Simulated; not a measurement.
# CrFeO2 (element-swapped structure): how the settings move a relaxation

Question: which choices in the input matter for CrFeO2 (element-swapped structure)?

Method: reference: DFT r2SCAN, plane waves, PAW, scalar-relativistic, no spin polarisation.

### 1 The structure to begin with

Symmetry: P6_3/mmc, No. 194, hexagonal system. Conventional cell: a = 2.878 Å, b = 2.878 Å, c = 10.937 Å, α = 90.00°, β = 90.00°, γ = 120.00°. Around Cr (site symmetry -6m2) lie 2 O at 1.77 Å. Around O (site symmetry 3m) lie 1 Cr at 1.77 Å and 3 Fe at 1.92 Å. Fe (site symmetry -3m) is surrounded by 6 O at 1.92 Å.

Coordinates:

```
CELL_PARAMETERS angstrom
1.43913 2.49265 0.00000
-1.43913 2.49265 0.00000
0.00000 0.00000 10.93654
ATOMIC_POSITIONS crystal
Cr 0.33330 0.33340 0.25000
Cr 0.66660 0.66670 0.75000
O 0.33330 0.33340 0.08820
O 0.66660 0.66670 0.58820
O 0.33330 0.33340 0.41180
O 0.66670 0.66670 0.91180
Fe 0.00000 0.00000 0.00000
Fe 0.00000 0.00000 0.50000
```

### 2 Reference

File input.yaml:

```yaml
crystal:
  lattice:
    - [1.43913122, 2.49264542, 0.0]
    - [-1.43913122, 2.49264542, 0.0]
    - [0.0, 0.0, 10.93653628]
  atoms:
    - { symbol: Cr, position: [0.3333, 0.3334, 0.25] }
    - { symbol: Cr, position: [0.6666, 0.6667, 0.75] }
    - { symbol: O, position: [0.3333, 0.3334, 0.0882] }
    - { symbol: O, position: [0.6666, 0.6667, 0.5882] }
    - { symbol: O, position: [0.3333, 0.3334, 0.4118] }
    - { symbol: O, position: [0.6667, 0.6667, 0.9118] }
    - { symbol: Fe, position: [0.0, 0.0, 0.0] }
    - { symbol: Fe, position: [0.0, 0.0, 0.5] }
  symmetry: { tolerance: 0.0003 }
kpoints:
  mp_grid: { grid: [7, 7, 2], shift: [0, 0, 0] }
magnetization:
  spin_polarized: false
scf:
  occupations: { method: fermi_dirac }
hamiltonian:
  pseudopotentials: { kind: paw }
  xc: r2scan
basis:
  ecutwfc: 500
output:
  forces: true
  stress: true
  eigenvalues: true
relax:
  max_steps: 40
  cell: {}
```

Run with:

```sh
$ dft run input.yaml --threads 1 --pin off --max-ram 2560MiB --backend cpu --events-out ev --progress --plain --runs-dir out
```

Output (excerpt; [...] marks lines left out):

```text
Warning: the atoms were moved onto the symmetric positions of the space group found under crystal.symmetry.tolerance 3.0e-4 (fractional; no operation is sought that the atoms, as they stand in a round, miss by more than twice it, and no atom is moved by as much as it), and the run uses [...]
Warning: RAYON_NUM_THREADS=1 ignored (pool sized by the plan → 1); use --threads N
[...]
Pseudopotentials: kind: paw
Pseudopotential: Cr, paw, valence charge 14, recommended cutoff 500 eV (meta_gga), Cr.paw
Pseudopotential: O, paw, valence charge 6, recommended cutoff 500 eV (meta_gga), O.paw
Pseudopotential: Fe, paw, valence charge 16, recommended cutoff 500 eV (meta_gga), Fe.paw
Functional definition: r2SCAN
[...]
Crystal: 8 atoms, lattice volume = 78.464 Å³
Basis set: ecut = 500 eV, 1971 PW (Γ), exchange–correlation on 96×96×320 points (64 copies of the dense FFT grid, shifted against one another)
Bands: 51, of which v1, the nominal top of the filled ones, is band 42 counted from 1 (41 counted from 0)
Symmetry: 24 space group operations
Space group: P63/mmc (ITA 194), of the structure as read, at distance tolerance 1.3e-3 Å
k-points: 16 of 98
[...]
SCF iter   1: F=—  HF=-18007.179243 eV  |F-HF|=—  |Δ(HF+E_count)|=         —  Δρ=9.02e-2  dr2=8.49e0  dr2_τ=6.65e-1  ethr=1.77e-3  ⟨swp⟩=5.7  Hψ=2761  notcnv=0
[...]
relax step   1: F+E_penalty+E_count = -18007.25365990 eV  Δ(F+E_penalty+E_count) = +0.000e0 eV  max|allowed force component| = 1.787e-1 eV/Å  Δτ_max = 0.0000 Å  P = +6.353 GPa  Ω = 78.464 Å³  (15 SCF iters, dr2 threshold 1.00e-7 eV, accepted)
[...]
  atom   3  O      0.00000000     0.00000000     0.00019315
  atom   4  O     -0.00000000    -0.00000000     0.00019315
  atom   5  O      0.00000000     0.00000000    -0.00019315
  atom   6  O     -0.00000000    -0.00000000    -0.00019315
  atom   7  Fe     0.00000000     0.00000000    -0.00000000
  atom   8  Fe     0.00000000     0.00000000     0.00000000
[...]
--- Stress (GPa, compression-positive) ---
        0.002839      -0.000000      -0.000000
       -0.000000       0.002839       0.000000
       -0.000000       0.000000      -0.000991
  P = ⅓ Tr σ = 0.0016 GPa (0.016 kbar)
--- Band table (eV; the first three rows and the last of 16) ---
[...]
--- Relaxed structure (8 steps of the walk, 8 accepted, 2 SCFs on fresh bases) ---
  F+E_penalty+E_count = -18007.76543679 eV   max|allowed force component| = 1.932e-4 eV/Å   (the final SCF, on the basis selected at the relaxed cell)
  cell:  # Å, volume = 75.9149 Å³
    - [1.3625051156699204, 2.3599280859128116, -5.641930759938932e-34]
    - [-1.3625051156699204, 2.3599280859128116, 1.1622507662194964e-33]
    - [-6.559974069336164e-33, 1.3119948138672323e-33, 11.804841500903114]
  atoms:
    - { symbol: Cr, position: [0.3333333333333333, 0.3333333333333333, 0.25000000000000006] }
    - { symbol: Cr, position: [0.6666666666666666, 0.6666666666666666, 0.7500000000000002] }
    - { symbol: O, position: [0.3333333333333333, 0.3333333333333333, 0.09405789137540166] }
    - { symbol: O, position: [0.6666666666666666, 0.6666666666666666, 0.5940578913754018] }
    - { symbol: O, position: [0.3333333333333333, 0.3333333333333333, 0.4059421086245984] }
    - { symbol: O, position: [0.6666666666666666, 0.6666666666666666, 0.9059421086245988] }
    - { symbol: Fe, position: [-3.353572844769225e-17, 2.1108061045577164e-17, 7.435184308318584e-20] }
    - { symbol: Fe, position: [-3.353572844769225e-17, 2.1108061045577164e-17, 0.5000000000000001] }
```

Wall time 75 s (1 thread, shared host); peak memory 0.64 GiB.

### 3 Variant: occupations.method cold, occupations.width 0.005

input.yaml, as its differences from that of step 2:

```diff
@@ -20,3 +20,3 @@
 scf:
-  occupations: { method: fermi_dirac }
+  occupations: { method: cold, width: 0.005 }
 hamiltonian:
```

Run with:

```sh
$ dft run input.yaml --threads 1 --pin off --max-ram 2560MiB --backend cpu --events-out ev --progress --plain --runs-dir out
```

Output:

```text
Warning: the atoms were moved onto the symmetric positions of the space group found under crystal.symmetry.tolerance 3.0e-4 (fractional; no operation is sought that the atoms, as they stand in a round, miss by more than twice it, and no atom is moved by as much as it), and the run uses the moved positions. Before a round's move an operation carried an atom to 3.24e-4 Å from where it should land, the largest such distance. Atom 0 (counting from 0) moved farthest, by 1.66e-4 Å; the longest move in fractions of the cell, of whichever atom, is 0.24 of the tolerance, in 1 round. To run the atoms as typed, lower crystal.symmetry.tolerance until the operations that they miss are no longer found, or set crystal.symmetry.detect: false (a key that needs symmetry detection or time reversal refuses this as the deck is read). The positions used, in the order of the run's atom list: position: [0.3333333333333333, 0.3333333333333333, 0.25]; position: [0.6666666666666667, 0.6666666666666667, 0.75]; position: [0.3333333333333333, 0.3333333333333333, 0.0882]; position: [0.6666666666666667, 0.6666666666666667, 0.5882]; position: [0.3333333333333333, 0.3333333333333333, 0.4118]; position: [0.6666666666666667, 0.6666666666666667, 0.9118]; position: [-3.353572844769226e-17, 2.1108061045577164e-17, 0.0]; position: [-3.353572844769226e-17, 2.1108061045577164e-17, 0.5]; The lattice was moved too: crystal.lattice misses the space group found at crystal.symmetry.tolerance 3.0e-4 in a digit that the deck types, which is why this is a warning: making the lattice exact moves one of its numbers by a whole unit of that number's last typed decimal, or more. The operation that it misses by the most changes a squared length by the fraction 2.06e-6. The run uses the lattice that is a stretch of the typed one, with no rotation, onto the one that keeps every operation to a double's rounding (on a very oblique basis the stretch itself rounds by more); the deck's lattice vector that moved farthest moved by 1.72e-6 Å. To run the lattice as typed, set crystal.symmetry.tolerance under 2.06e-6, the least fraction by which an operation that the lattice misses changes a squared length (the same key also sets how far an atom may lie from its image, so lowering it can lose operations that the atoms keep only within it), or set crystal.symmetry.detect: false, as for the atoms. crystal.lattice made exact, in Å and degrees: [[1.4391303621158997, 2.4926469058997345, 0.0], [-1.4391303621158997, 2.4926469058997345, 0.0], [0.0, 0.0, 10.93653628]]. Pasted over the deck's crystal.lattice, beside positions in fractional coordinates, it runs the same cell (given as lengths and angles, that cell in the form's own orientation, a rigid turn of the misfit's size from the one run here, for which a checkpoint.post_process_only pass over this run's state can be refused: where this run relaxes nothing, give such a pass this deck's own crystal.lattice, as typed; behind a relaxation, as crystal.lattice, the state's own cell, identity.cell in its checkpoint.json), and a matrix so pasted ends this notice, except on a very skew basis of the lattice, where the rounding of the pasted numbers themselves can read as a misfit: the cell is then moved again, and that move is told again. The lattice as run is in this notice's lattice.as_run_ang field (Run.prep()["deck_notices"] in Python, the deck_notice line of an events file, deck_notices of dft run --dry-run=json, or deck_notices in record.json in the deck's checkpoint.write directory).
Warning: RAYON_NUM_THREADS=1 ignored (pool sized by the plan → 1); use --threads N
Engine: dft, x86_64-unknown-linux-gnu
Pseudopotentials: kind: paw
Pseudopotential: Cr, paw, valence charge 14, recommended cutoff 500 eV (meta_gga), Cr.paw
Pseudopotential: O, paw, valence charge 6, recommended cutoff 500 eV (meta_gga), O.paw
Pseudopotential: Fe, paw, valence charge 16, recommended cutoff 500 eV (meta_gga), Fe.paw
Functional definition: r2SCAN
  parameter k0 = 0.174
  parameter k1 = 0.065
  parameter a1 = 4.9479
  exchange = r2scan_x(k0 = k0, k1 = k1, a1 = a1)
  correlation = r2scan_c
Crystal: 8 atoms, lattice volume = 78.464 Å³
Basis set: ecut = 500 eV, 1971 PW (Γ), exchange–correlation on 96×96×320 points (64 copies of the dense FFT grid, shifted against one another)
Bands: 51, of which v1, the nominal top of the filled ones, is band 42 counted from 1 (41 counted from 0)
Symmetry: 24 space group operations
Space group: P63/mmc (ITA 194), of the structure as read, at distance tolerance 1.3e-3 Å
k-points: 16 of 98
Non-local potential: Cr, projectors of the file, l = 0: 3, l = 1: 2, l = 2: 3, l = 3: 1
Non-local potential: O, projectors of the file, l = 0: 2, l = 1: 2, l = 2: 1
Non-local potential: Fe, projectors of the file, l = 0: 3, l = 1: 2, l = 2: 3, l = 3: 1
PAW form: soft (Blöchl's): semilocal exchange-correlation on the pseudo side does not see the compensation charge
PAW frozen core: Cr, regenerated for the run's functional (the file was generated under x = pbe(κ = 0.804, μ = 0.2195149727645171), c = pbe(β = 0.06672455060314922))
PAW frozen core: O, regenerated for the run's functional (the file was generated under x = pbe(κ = 0.804, μ = 0.2195149727645171), c = pbe(β = 0.06672455060314922))
PAW frozen core: Fe, regenerated for the run's functional (the file was generated under x = pbe(κ = 0.804, μ = 0.2195149727645171), c = pbe(β = 0.06672455060314922))
PAW one-centre angular grid: Cr, 590 points (default); XC on 160 Gauss nodes
PAW one-centre angular grid: O, 302 points (default); XC on 160 Gauss nodes
PAW one-centre angular grid: Fe, 590 points (default); XC on 160 Gauss nodes
Initial density: superposition of atomic densities (neutral atoms: chi_scale 0, normalization atom), corrected by the library's trained network
Initial wavefunctions: pseudopotential atomic-orbital guess
Functional: x = r2scan, c = r2scan; τ floored in thin density (d = 2e-4 eV/Å³)
SCF iter   1: F=—  HF=-18007.054619 eV  |F-HF|=—  |Δ(HF+E_count)|=         —  Δρ=9.50e-2  dr2=9.44e0  dr2_τ=6.82e-1  ethr=1.77e-3  ⟨swp⟩=6.0  Hψ=2651  notcnv=0
preconditioner: auto → Resta (q_TF=auto, 2.759 Å⁻¹)  ε∞=14.4  [insulator: Δε(μ)=0.030 eV  Ē_g=8.260 eV  σ=0.005 eV  W_gap=0.67  n_scr=26 (ndim 8)  ℏωp=30.2 eV  f_vac=0.000  D(μ)=15.39/eV (n_scr^D=290)  ε∞_Penn≈14.4]
SCF iter   2: F=—  HF=-18017.419715 eV  |F-HF|=—  |Δ(HF+E_count)|=    1.04e1  S|Δr|=    0.00e0  Δρ=6.95e-1  dr2=5.91e2  dr2_τ=7.62e0  ethr=1.77e-3  ⟨swp⟩=3.1  Hψ=1741  notcnv=0  defer=48  recentre
SCF iter   3: F=—  HF=-18007.311295 eV  |F-HF|=—  |Δ(HF+E_count)|=    1.01e1  S|Δr|=    0.00e0  Δρ=8.15e-2  dr2=6.48e0  dr2_τ=1.24e-1  ethr=1.77e-3  ⟨swp⟩=2.9  Hψ=1697  notcnv=0  defer=52
SCF iter   4: F=—  HF=-18007.110079 eV  |F-HF|=—  |Δ(HF+E_count)|=   2.01e-1  S|Δr|=    0.00e0  Δρ=4.45e-2  dr2=1.26e0  dr2_τ=3.81e-2  ethr=1.77e-3  ⟨swp⟩=2.1  Hψ=1011  notcnv=0  defer=53
SCF iter   5: F=—  HF=-18007.073930 eV  |F-HF|=—  |Δ(HF+E_count)|=   3.61e-2  S|Δr|=    0.00e0  Δρ=2.08e-2  dr2=9.26e-2  dr2_τ=1.88e-2  ethr=1.50e-3  ⟨swp⟩=2.1  Hψ=876  notcnv=0  defer=55
SCF iter   6: F=—  HF=-18007.111268 eV  |F-HF|=—  |Δ(HF+E_count)|=   3.73e-2  S|Δr|=    0.00e0  Δρ=2.15e-2  dr2=5.55e-1  dr2_τ=8.76e-3  ethr=1.10e-4  ⟨swp⟩=3.0  Hψ=1532  notcnv=0  defer=55
SCF iter   7: F=—  HF=-18007.099056 eV  |F-HF|=—  |Δ(HF+E_count)|=   1.22e-2  S|Δr|=    0.00e0  Δρ=5.76e-3  dr2=3.49e-2  dr2_τ=7.57e-4  ethr=1.10e-4  ⟨swp⟩=2.0  Hψ=976  notcnv=0  defer=60
SCF iter   8: F=—  HF=-18007.109836 eV  |F-HF|=—  |Δ(HF+E_count)|=   1.08e-2  S|Δr|=    0.00e0  Δρ=1.76e-2  dr2=3.46e-1  dr2_τ=5.02e-3  ethr=4.15e-5  ⟨swp⟩=2.2  Hψ=1163  notcnv=0  defer=60  recentre
SCF iter   9: F=—  HF=-18007.099384 eV  |F-HF|=—  |Δ(HF+E_count)|=   1.05e-2  S|Δr|=    0.00e0  Δρ=3.64e-3  dr2=1.59e-2  dr2_τ=2.31e-4  ethr=4.15e-5  ⟨swp⟩=2.1  Hψ=1137  notcnv=0  defer=60
SCF iter  10: F=—  HF=-18007.098904 eV  |F-HF|=—  |Δ(HF+E_count)|=   4.80e-4  S|Δr|=    0.00e0  Δρ=1.57e-3  dr2=1.69e-3  dr2_τ=4.04e-5  ethr=1.89e-5  ⟨swp⟩=2.1  Hψ=949  notcnv=0  defer=60
SCF iter  11: F=—  HF=-18007.098801 eV  |F-HF|=—  |Δ(HF+E_count)|=   1.03e-4  S|Δr|=    0.00e0  Δρ=3.35e-4  dr2=4.20e-5  dr2_τ=2.66e-6  ethr=2.01e-6  ⟨swp⟩=2.1  Hψ=1055  notcnv=0  defer=60
SCF iter  12: F=—  HF=-18007.098809 eV  |F-HF|=—  |Δ(HF+E_count)|=   8.02e-6  S|Δr|=    0.00e0  Δρ=1.44e-4  dr2=2.14e-5  dr2_τ=2.95e-7  ethr=5.01e-8  ⟨swp⟩=2.0  Hψ=1369  notcnv=0  defer=60
SCF iter  13: F=—  HF=-18007.098809 eV  |F-HF|=—  |Δ(HF+E_count)|=   7.78e-7  S|Δr|=    0.00e0  Δρ=3.47e-5  dr2=1.43e-6  dr2_τ=2.42e-8  ethr=2.55e-8  ⟨swp⟩=1.4  Hψ=771  notcnv=0  defer=60
SCF iter  14: F=—  HF=-18007.098809 eV  |F-HF|=—  |Δ(HF+E_count)|=   2.11e-8  S|Δr|=    0.00e0  Δρ=1.57e-5  dr2=3.34e-7  dr2_τ=4.35e-9  ethr=1.71e-9  ⟨swp⟩=1.7  Hψ=787  notcnv=0  defer=60
SCF iter  15: F=-18007.098809 eV  HF=-18007.098809 eV  |F-HF|=7.12e-9  |Δ(HF+E_count)|=   1.25e-8  S|Δr|=    0.00e0  Δρ=3.93e-6  dr2=9.10e-9  dr2_τ=1.13e-9  ethr=1.19e-10  ⟨swp⟩=9.0  Hψ=2981  notcnv=0
SCF 1 converged in 15 iterations: F = -18007.098809 eV  dr2 = 9.10e-9
relax step   1: F+E_penalty+E_count = -18007.09880858 eV  Δ(F+E_penalty+E_count) = +0.000e0 eV  max|allowed force component| = 7.570e-3 eV/Å  Δτ_max = 0.0000 Å  P = +6.119 GPa  Ω = 78.464 Å³  (15 SCF iters, dr2 threshold 1.00e-7 eV, accepted)
[... from here on, the SCF cycles and remarks between the steps are left out ...]
relax step   2: F+E_penalty+E_count = -18007.30862037 eV  Δ(F+E_penalty+E_count) = -2.098e-1 eV  max|allowed force component| = 1.229e-1 eV/Å  Δτ_max = 0.0221 Å  P = +3.123 GPa  Ω = 78.368 Å³  energy of the carried Pulay correction = -1.120e-4 eV  (14 SCF iters, dr2 threshold 8.00e-7 eV, accepted)
relax step   3: F+E_penalty+E_count = -18007.59448955 eV  Δ(F+E_penalty+E_count) = -2.859e-1 eV  max|allowed force component| = 6.121e-1 eV/Å  Δτ_max = 0.0627 Å  P = -0.201 GPa  Ω = 76.533 Å³  energy of the carried Pulay correction = +1.564e-3 eV  (11 SCF iters, dr2 threshold 8.00e-7 eV, accepted)
relax step   4: F+E_penalty+E_count = -18007.62757368 eV  Δ(F+E_penalty+E_count) = -3.308e-2 eV  max|allowed force component| = 1.846e-1 eV/Å  Δτ_max = 0.0103 Å  P = +2.135 GPa  Ω = 75.124 Å³  energy of the carried Pulay correction = +3.194e-3 eV  (16 SCF iters, dr2 threshold 8.00e-7 eV, accepted)
relax step   5: F+E_penalty+E_count = -18007.63309956 eV  Δ(F+E_penalty+E_count) = -5.526e-3 eV  max|allowed force component| = 5.440e-2 eV/Å  Δτ_max = 0.0116 Å  P = +0.233 GPa  Ω = 75.942 Å³  energy of the carried Pulay correction = +2.224e-3 eV  (14 SCF iters, dr2 threshold 8.00e-7 eV, accepted)
relax step   6: F+E_penalty+E_count = -18007.63409113 eV  Δ(F+E_penalty+E_count) = -9.916e-4 eV  max|allowed force component| = 8.438e-3 eV/Å  Δτ_max = 0.0036 Å  P = -0.155 GPa  Ω = 75.905 Å³  energy of the carried Pulay correction = +2.240e-3 eV  (10 SCF iters, dr2 threshold 8.00e-7 eV, accepted)
relax step   7: F+E_penalty+E_count = -18007.63417382 eV  Δ(F+E_penalty+E_count) = -8.269e-5 eV  max|allowed force component| = 1.322e-4 eV/Å  Δτ_max = 0.0004 Å  P = +0.010 GPa  Ω = 75.862 Å³  energy of the carried Pulay correction = +2.295e-3 eV  (13 SCF iters, dr2 threshold 1.33e-7 eV, accepted)
relax step   8: F+E_penalty+E_count = -18007.63291448 eV  Δ(F+E_penalty+E_count) = +1.259e-3 eV  max|allowed force component| = 9.454e-4 eV/Å  Δτ_max = 0.0000 Å  P = +0.012 GPa  Ω = 75.862 Å³  stress off target by 7.07e-2 GPa  SCF on the basis re-selected at this cell (its energy is not comparable with the rows above)  (12 SCF iters)
relax step   9: F+E_penalty+E_count = -18007.63292497 eV  Δ(F+E_penalty+E_count) = -1.049e-5 eV  max|allowed force component| = 4.615e-5 eV/Å  Δτ_max = 0.0001 Å  P = -0.000 GPa  Ω = 75.855 Å³  energy of the carried Pulay correction = +6.227e-6 eV  (10 SCF iters, dr2 threshold 1.25e-8 eV, accepted)
relax step  10: F+E_penalty+E_count = -18007.63291916 eV  Δ(F+E_penalty+E_count) = +5.806e-6 eV  max|allowed force component| = 2.916e-5 eV/Å  Δτ_max = 0.0000 Å  P = -0.000 GPa  Ω = 75.855 Å³  stress off target by 1.13e-3 GPa  SCF on the basis re-selected at this cell (its energy is not comparable with the rows above)  (6 SCF iters)
basis re-selected at this cell: Δ(F+E_penalty+E_count) = +5.806e-6 eV, ΔP = -0.000 GPa vs the last step (what re-selecting the basis moved, of the pressure what is left beyond the Pulay correction that the steps carried, after the strain that the cell walked since its last selection, with what the two solves' SCF thresholds leave and, on support functions, any second-order correction that the steps lacked; it is no measure of the basis error at this ecutwfc). This SCF's stress stands 1.13e-3 GPa from its target on what of the cell is left free (relax.cell.stress_tol is 5.00e-2 GPa) and its largest allowed force component is 2.92e-5 eV/Å (relax.f_tol is 1.00e-2 eV/Å): within both
SCF converged after 6 iterations
Stability not checked: this state was not tested for a lower state beside it, because cold or Methfessel-Paxton smearing, or corrected tetrahedra, fill the levels in a way that the test cannot read (fill_not_monotonic; see scf.lower_state_search)
Free energy (F): -18007.632919 eV
Harris-Foulkes:  -18007.632919 eV  (|F-HF|=4.37e-11)
Internal energy: -18007.632686 eV  (E = F + TS)
E sigma→0 (E₀):  -18007.632842 eV
Entropy (-TS):   -0.000233 eV (-0.029 meV/atom)
Fermi energy:    14.775811 eV
--- Per-component energies (eV) ---
  E_band       = -968.593849
  E_kinetic    = 2090.422535
  E_local      = -9038.732754  (includes V_loc(G=0)·N_el)
  E_nonlocal   = 796.529509
  E_hartree    = 3766.926731
  E_xc         = -791.918806
  E_vxc        = -1151.598947  (∫ρ·V_xc dr)
  E_paw        = -5797.870998  (= ΣΔE_a)
  E_vpaw       = -1273.398577  (= ΣTr[D̂ρ^β])
  E_aug_tail   = 0.005035  (compensation charges beyond the density's cutoff)
  E_vtau       = 74.326176  (kinetic-family band-sum trace: ∫τ·v_τ [+ j·A + Jᵃ·Aᵃ] dr)
  E_ewald      = -9031.742570
  E_core_change = -1.251368  (= ΣΔE_core)
  E_smearing   = -0.000233  (= −TS)
  E_closure    = 0.000000  (closes the sum)
  Σ components = -18007.632919   (vs F -18007.632919, Δ=0.00e0)
--- Forces (eV/Å), atoms counted from 1 ---
  atom   1  Cr    -0.00000000     0.00000000    -0.00000000
  atom   2  Cr     0.00000000    -0.00000000     0.00000000
  atom   3  O      0.00000000     0.00000000    -0.00002916
  atom   4  O     -0.00000000    -0.00000000    -0.00002916
  atom   5  O      0.00000000     0.00000000     0.00002916
  atom   6  O     -0.00000000    -0.00000000     0.00002916
  atom   7  Fe     0.00000000     0.00000000     0.00000000
  atom   8  Fe     0.00000000     0.00000000     0.00000000
  max |Σ_I F_I| component: 4.63e-17 eV/Å
--- Stress (GPa, compression-positive) ---
       -0.000985      -0.000000      -0.000000
       -0.000000      -0.000985       0.000000
       -0.000000       0.000000       0.001125
  P = ⅓ Tr σ = -0.0003 GPa (-0.003 kbar)
--- Band table (eV; the first three rows and the last of 16) ---
  k-point 0: bands = ["-75.5055", "-75.5055", "-60.1927", "-60.1927", "-40.2808", "-40.2808", "-40.2233", "-40.2233", "-40.2233", "-40.2233", "-30.8367", "-30.8363", "-29.8506", "-29.8506", "-29.8506", "-29.8506", "-7.9033", "-7.6236", "-6.8011", "-6.4323", "5.2986", "6.4402", "8.0808", "8.9626", "8.9626", "9.1037", "9.1037", "9.7698", "10.2238", "10.2724", "11.0549", "11.0549", "11.4609", "11.4609", "13.4725", "13.4725", "13.5067", "13.5067", "13.5172", "13.9917", "14.4165", "14.4165", "14.4284", "14.4284", "15.1844", "15.1844", "16.0006", "16.0006", "17.0275", "17.0275", "17.6450"]
[... 3 lines left out ...]
--- Relaxed structure (8 steps of the walk, 8 accepted, 2 SCFs on fresh bases) ---
  F+E_penalty+E_count = -18007.63291916 eV   max|allowed force component| = 2.916e-5 eV/Å   (the final SCF, on the basis selected at the relaxed cell)
  cell:  # Å, volume = 75.8553 Å³
    - [1.3625141726655212, 2.3599437730893564, 3.3486176304508675e-34]
    - [-1.3625141726655212, 2.3599437730893564, -1.3160501610714673e-33]
    - [6.272975203802707e-33, -4.776481119235394e-33, 11.79542031125793]
  atoms:
    - { symbol: Cr, position: [0.33333333333333326, 0.33333333333333326, 0.24999999999999997] }
    - { symbol: Cr, position: [0.6666666666666666, 0.6666666666666666, 0.75] }
    - { symbol: O, position: [0.33333333333333326, 0.33333333333333326, 0.09425523135823229] }
    - { symbol: O, position: [0.6666666666666666, 0.6666666666666666, 0.5942552313582322] }
    - { symbol: O, position: [0.33333333333333326, 0.33333333333333326, 0.4057447686417676] }
    - { symbol: O, position: [0.6666666666666666, 0.6666666666666666, 0.9057447686417679] }
    - { symbol: Fe, position: [-3.353572844769226e-17, 2.1108061045577164e-17, 2.329691083273154e-19] }
    - { symbol: Fe, position: [-3.353572844769226e-17, 2.1108061045577168e-17, 0.49999999999999994] }
```

Run time: 81 s. Hardware: 1 thread, shared host; peak memory 0.68 GiB.

Changing the smearing moves the energy by -1.6 meV/atom (σ→0 values), and the final volume goes from 75.91 to 75.86 Å³. Cost: 121 SCF cycles against 97.

(Part 1 of 2 ends here.)
